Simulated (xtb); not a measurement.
# C2H7AsOSi (SMILES C=CO[SiH2][AsH2]): GFN2-xTB

What is the energy change on altering one bond length of C2H7AsOSi at GFN2-xTB? 

The results are computed with xtb 6.7.1.

15 further runs of the same task are left out: 15 set aside as unsound or not needed.

**1. Starting point**

C2H7AsOSi: 12 atoms, total charge 0, spin state singlet. SMILES: `C=CO[SiH2][AsH2]`. Geometry: a GFN2-xTB relaxation, a rough one for these elements and not checked as a minimum. This is one conformer, not always the lowest.

Bond lengths: C1–C2 1.323 Å, C2–O3 1.339 Å, O3–Si4 1.640 Å, Si4–As5 2.328 Å, C1–H6 1.074 Å, C1–H7 1.079 Å, C2–H8 1.085 Å, Si4–H9 1.474 Å, Si4–H10 1.462 Å, As5–H11 1.500 Å, As5–H12 1.500 Å. Some angles: C1–C2–O3 126.4°, C2–O3–Si4 130.6°, O3–Si4–As5 110.2°, C1–C2–H8 121.7°, O3–C2–H8 111.9°, C2–C1–H6 120.7°, C2–C1–H7 121.8°, O3–Si4–H9 109.5°, O3–Si4–H10 97.2°, As5–Si4–H9 110.7°.

**2. Energy and forces at GFN2-xTB**

coord

```
$coord angs
    -1.5096800     0.3451200     1.3101500  C
    -0.5547700    -0.5392700     1.5451600  C
     0.6451900    -0.5886100     0.9522800  O
     1.2239800     0.2165100    -0.3539300  Si
    -0.2497500     0.0102400    -2.1443900  As
    -2.4396700     0.3038900     1.8448500  H
    -1.3811800     1.1437600     0.5964900  H
    -0.6771700    -1.3304200     2.2775400  H
     1.4254700     1.6351100    -0.0071800  H
     2.5216600    -0.4527800    -0.4226800  H
     0.2579800    -1.3555000    -2.4990500  H
     0.7379300     0.6119600    -3.0992200  H
$end
```

On the command line:

```sh
xtb coord --json --gfn 2 --grad --uhf 0 > run.log
```

The log of the run:

```text
* xtb version 6.7.1
[...]
          :  # basis functions                  39          :
[...]
          :  # electrons                        30          :
[...]
          :  Hamiltonian                  GFN2-xTB          :
[...]
          :  net charge                          0          :
          :  unpaired electrons                  0          :
[...]
   *** convergence criteria satisfied after 13 iterations ***
[...]
         ::                     SUMMARY                     ::
         :::::::::::::::::::::::::::::::::::::::::::::::::::::
         :: total energy             -16.034937520531 Eh    ::
         :: gradient norm              0.000410708576 Eh/a0 ::
         :: HOMO-LUMO gap              4.333253820516 eV    ::
         ::.................................................::
         :: SCC energy               -16.199642654633 Eh    ::
         :: -> isotropic ES            0.029398100424 Eh    ::
         :: -> anisotropic ES          0.000779655263 Eh    ::
         :: -> anisotropic XC          0.003748978192 Eh    ::
         :: -> dispersion             -0.008729389212 Eh    ::
         :: repulsion energy           0.164705134102 Eh    ::
         :: add. restraining           0.000000000000 Eh    ::
         :: total charge               0.000000000000 e     ::
         :::::::::::::::::::::::::::::::::::::::::::::::::::::
[...]
        15        2.0000           -0.3695697             -10.0565 (HOMO)
        16                         -0.2103255              -5.7232 (LUMO)
[...]
     #   Z          covCN         q      C6AA      α(0)
     1   6 C        2.834    -0.137    31.486     9.195
     2   6 C        2.827     0.106    25.638     8.297
     3   8 O        1.624    -0.351    19.933     6.026
     4  14 Si       3.596     0.498    98.196    19.036
     5  33 As       2.869     0.008   214.048    26.813
     6   1 H        0.926     0.049     2.331     2.388
     7   1 H        0.926     0.051     2.311     2.377
     8   1 H        0.925     0.040     2.445     2.445
     9   1 H        0.915    -0.095     5.394     3.633
    10   1 H        0.919    -0.081     4.939     3.476
    11   1 H        0.972    -0.040     3.837     3.061
    12   1 H        0.972    -0.050     4.077     3.155
[...]
     #   Z sym  total        # sym  WBO       # sym  WBO       # sym  WBO
 ---------------------------------------------------------------------------
     1   6 C    3.982 --     2 C    1.877     6 H    0.976     7 H    0.959
     2   6 C    3.937 --     1 C    1.877     3 O    1.091     8 H    0.953
     3   8 O    2.348 --     2 C    1.091     4 Si   1.053
     4  14 Si   3.799 --     3 O    1.053     5 As   0.952    10 H    0.862
                             9 H    0.860
     5  33 As   3.125 --    12 H    0.984    11 H    0.974     4 Si   0.952
     6   1 H    0.997 --     1 C    0.976
     7   1 H    0.997 --     1 C    0.959
     8   1 H    0.998 --     2 C    0.953
     9   1 H    0.991 --     4 Si   0.860
    10   1 H    0.993 --     4 Si   0.862
    11   1 H    0.998 --     5 As   0.974
    12   1 H    0.997 --     5 As   0.984
[...]
molecular dipole:
                 x           y           z       tot (Debye)
 q only:       -0.141       0.252      -0.077
   full:        0.009       0.054       0.060       0.206
molecular quadrupole (traceless):
[...]
          | TOTAL ENERGY              -16.034937520531 Eh   |
          | GRADIENT NORM               0.000410708576 Eh/α |
          | HOMO-LUMO GAP               4.333253820516 eV   |
           -------------------------------------------------
[...]
```

Standard error:

```text
normal termination of xtb
```

It took 0.034 s on 1 thread of Intel Xeon 6975P-C (Granite Rapids), shared host.

**3. The distorted shape, same level**

mol.xyz

```xyz
12
start
C     -0.77280900     0.44825600     2.20538800
C      0.18210100    -0.43613400     2.44039800
O      1.38206100    -0.48547400     1.84751800
Si     1.96085100     0.31964600     0.54130800
As    -0.24975000     0.01024000    -2.14439000
H     -1.70279900     0.40702600     2.74008800
H     -0.64430900     1.24689600     1.49172800
H      0.05970100    -1.22728400     3.17277800
H      2.16234100     1.73824600     0.88805800
H      3.25853100    -0.34964400     0.47255800
H      0.25798000    -1.35550000    -2.49905000
H      0.73793000     0.61196000    -3.09922000
```

On the command line:

```sh
xtb mol.xyz --grad --json --parallel 1 > xtb.out 2> xtb.err
```

The log of the run:

```text
* xtb version 6.7.1
[...]
          :  # basis functions                  39          :
[...]
          :  # electrons                        30          :
[...]
          :  Hamiltonian                  GFN2-xTB          :
[...]
          :  net charge                          0          :
          :  unpaired electrons                  0          :
[...]
   *** convergence criteria satisfied after 15 iterations ***
[...]
         ::                     SUMMARY                     ::
         :::::::::::::::::::::::::::::::::::::::::::::::::::::
         :: total energy             -15.963810062299 Eh    ::
         :: gradient norm              0.039272484714 Eh/a0 ::
         :: HOMO-LUMO gap              1.377056669653 eV    ::
         ::.................................................::
         :: SCC energy               -16.123835140875 Eh    ::
         :: -> isotropic ES            0.025940099157 Eh    ::
         :: -> anisotropic ES         -0.001049920017 Eh    ::
         :: -> anisotropic XC          0.002683889606 Eh    ::
         :: -> dispersion             -0.008235159564 Eh    ::
         :: repulsion energy           0.160025078575 Eh    ::
         :: add. restraining           0.000000000000 Eh    ::
         :: total charge              -0.000000000000 e     ::
         :::::::::::::::::::::::::::::::::::::::::::::::::::::
[...]
        15        2.0000           -0.3265846              -8.8868 (HOMO)
        16                         -0.2759787              -7.5098 (LUMO)
[...]
     #   Z          covCN         q      C6AA      α(0)
     1   6 C        2.834    -0.137    31.491     9.196
     2   6 C        2.827     0.102    25.726     8.311
     3   8 O        1.624    -0.339    19.720     5.994
     4  14 Si       2.688     0.453   177.053    29.223
     5  33 As       1.961     0.027   231.229    28.520
     6   1 H        0.926     0.049     2.332     2.388
     7   1 H        0.926     0.048     2.339     2.392
     8   1 H        0.925     0.038     2.474     2.459
     9   1 H        0.915    -0.072     4.669     3.380
    10   1 H        0.919    -0.072     4.670     3.380
    11   1 H        0.972    -0.049     4.047     3.144
    12   1 H        0.972    -0.050     4.076     3.155
[...]
     #   Z sym  total        # sym  WBO       # sym  WBO       # sym  WBO
 ---------------------------------------------------------------------------
     1   6 C    3.983 --     2 C    1.880     6 H    0.976     7 H    0.970
     2   6 C    3.937 --     1 C    1.880     3 O    1.090     8 H    0.954
     3   8 O    2.364 --     2 C    1.090     4 Si   1.053
     4  14 Si   3.684 --     3 O    1.053     5 As   0.872    10 H    0.853
                             9 H    0.849
     5  33 As   3.034 --    12 H    0.993    11 H    0.992     4 Si   0.872
     6   1 H    0.997 --     1 C    0.976
     7   1 H    0.998 --     1 C    0.970
     8   1 H    0.997 --     2 C    0.954
     9   1 H    0.995 --     4 Si   0.849
    10   1 H    0.994 --     4 Si   0.853
    11   1 H    0.998 --     5 As   0.992
    12   1 H    0.997 --     5 As   0.993
[...]
molecular dipole:
                 x           y           z       tot (Debye)
 q only:       -0.025       0.327       0.030
   full:        0.048       0.092      -0.038       0.282
molecular quadrupole (traceless):
[...]
          | TOTAL ENERGY              -15.963810062299 Eh   |
          | GRADIENT NORM               0.039272484714 Eh/α |
          | HOMO-LUMO GAP               1.377056669653 eV   |
           -------------------------------------------------
[...]
```

Standard error:

```text
normal termination of xtb
```

It took 0.034 s on 1 thread of Intel Xeon 6975P-C (Granite Rapids), shared host.

**4. Summary of results**

At GFN2-xTB:

```
                                                           quantity          value
                                          first shape: total energy   -16.03494 Eh
                                         first shape: dipole moment         0.21 D
                                           first shape: HOMO energy      -10.06 eV
                                           first shape: LUMO energy       -5.72 eV
                                         first shape: HOMO–LUMO gap        4.33 eV
                                     first shape: dispersion energy  -22.92 kJ/mol
                              first shape: largest force on an atom     0.012 eV/Å
                        first shape: mean polarisability (D4 model)     89.9 bohr³
                                      distorted shape: total energy   -15.96381 Eh
                                     distorted shape: dipole moment         0.28 D
                                       distorted shape: HOMO energy       -8.89 eV
                                       distorted shape: LUMO energy       -7.51 eV
                                     distorted shape: HOMO–LUMO gap        1.38 eV
                                 distorted shape: dispersion energy  -21.62 kJ/mol
                          distorted shape: largest force on an atom     1.661 eV/Å
                    distorted shape: mean polarisability (D4 model)    101.5 bohr³
energy change with the Si4–As5 bond stretched from 2.328 to 3.492 Å       1.935 eV
```

In words: With the Si4–As5 bond stretched from 2.328 to 3.492 Å the energy rises by 1.94 eV (45 kcal/mol).
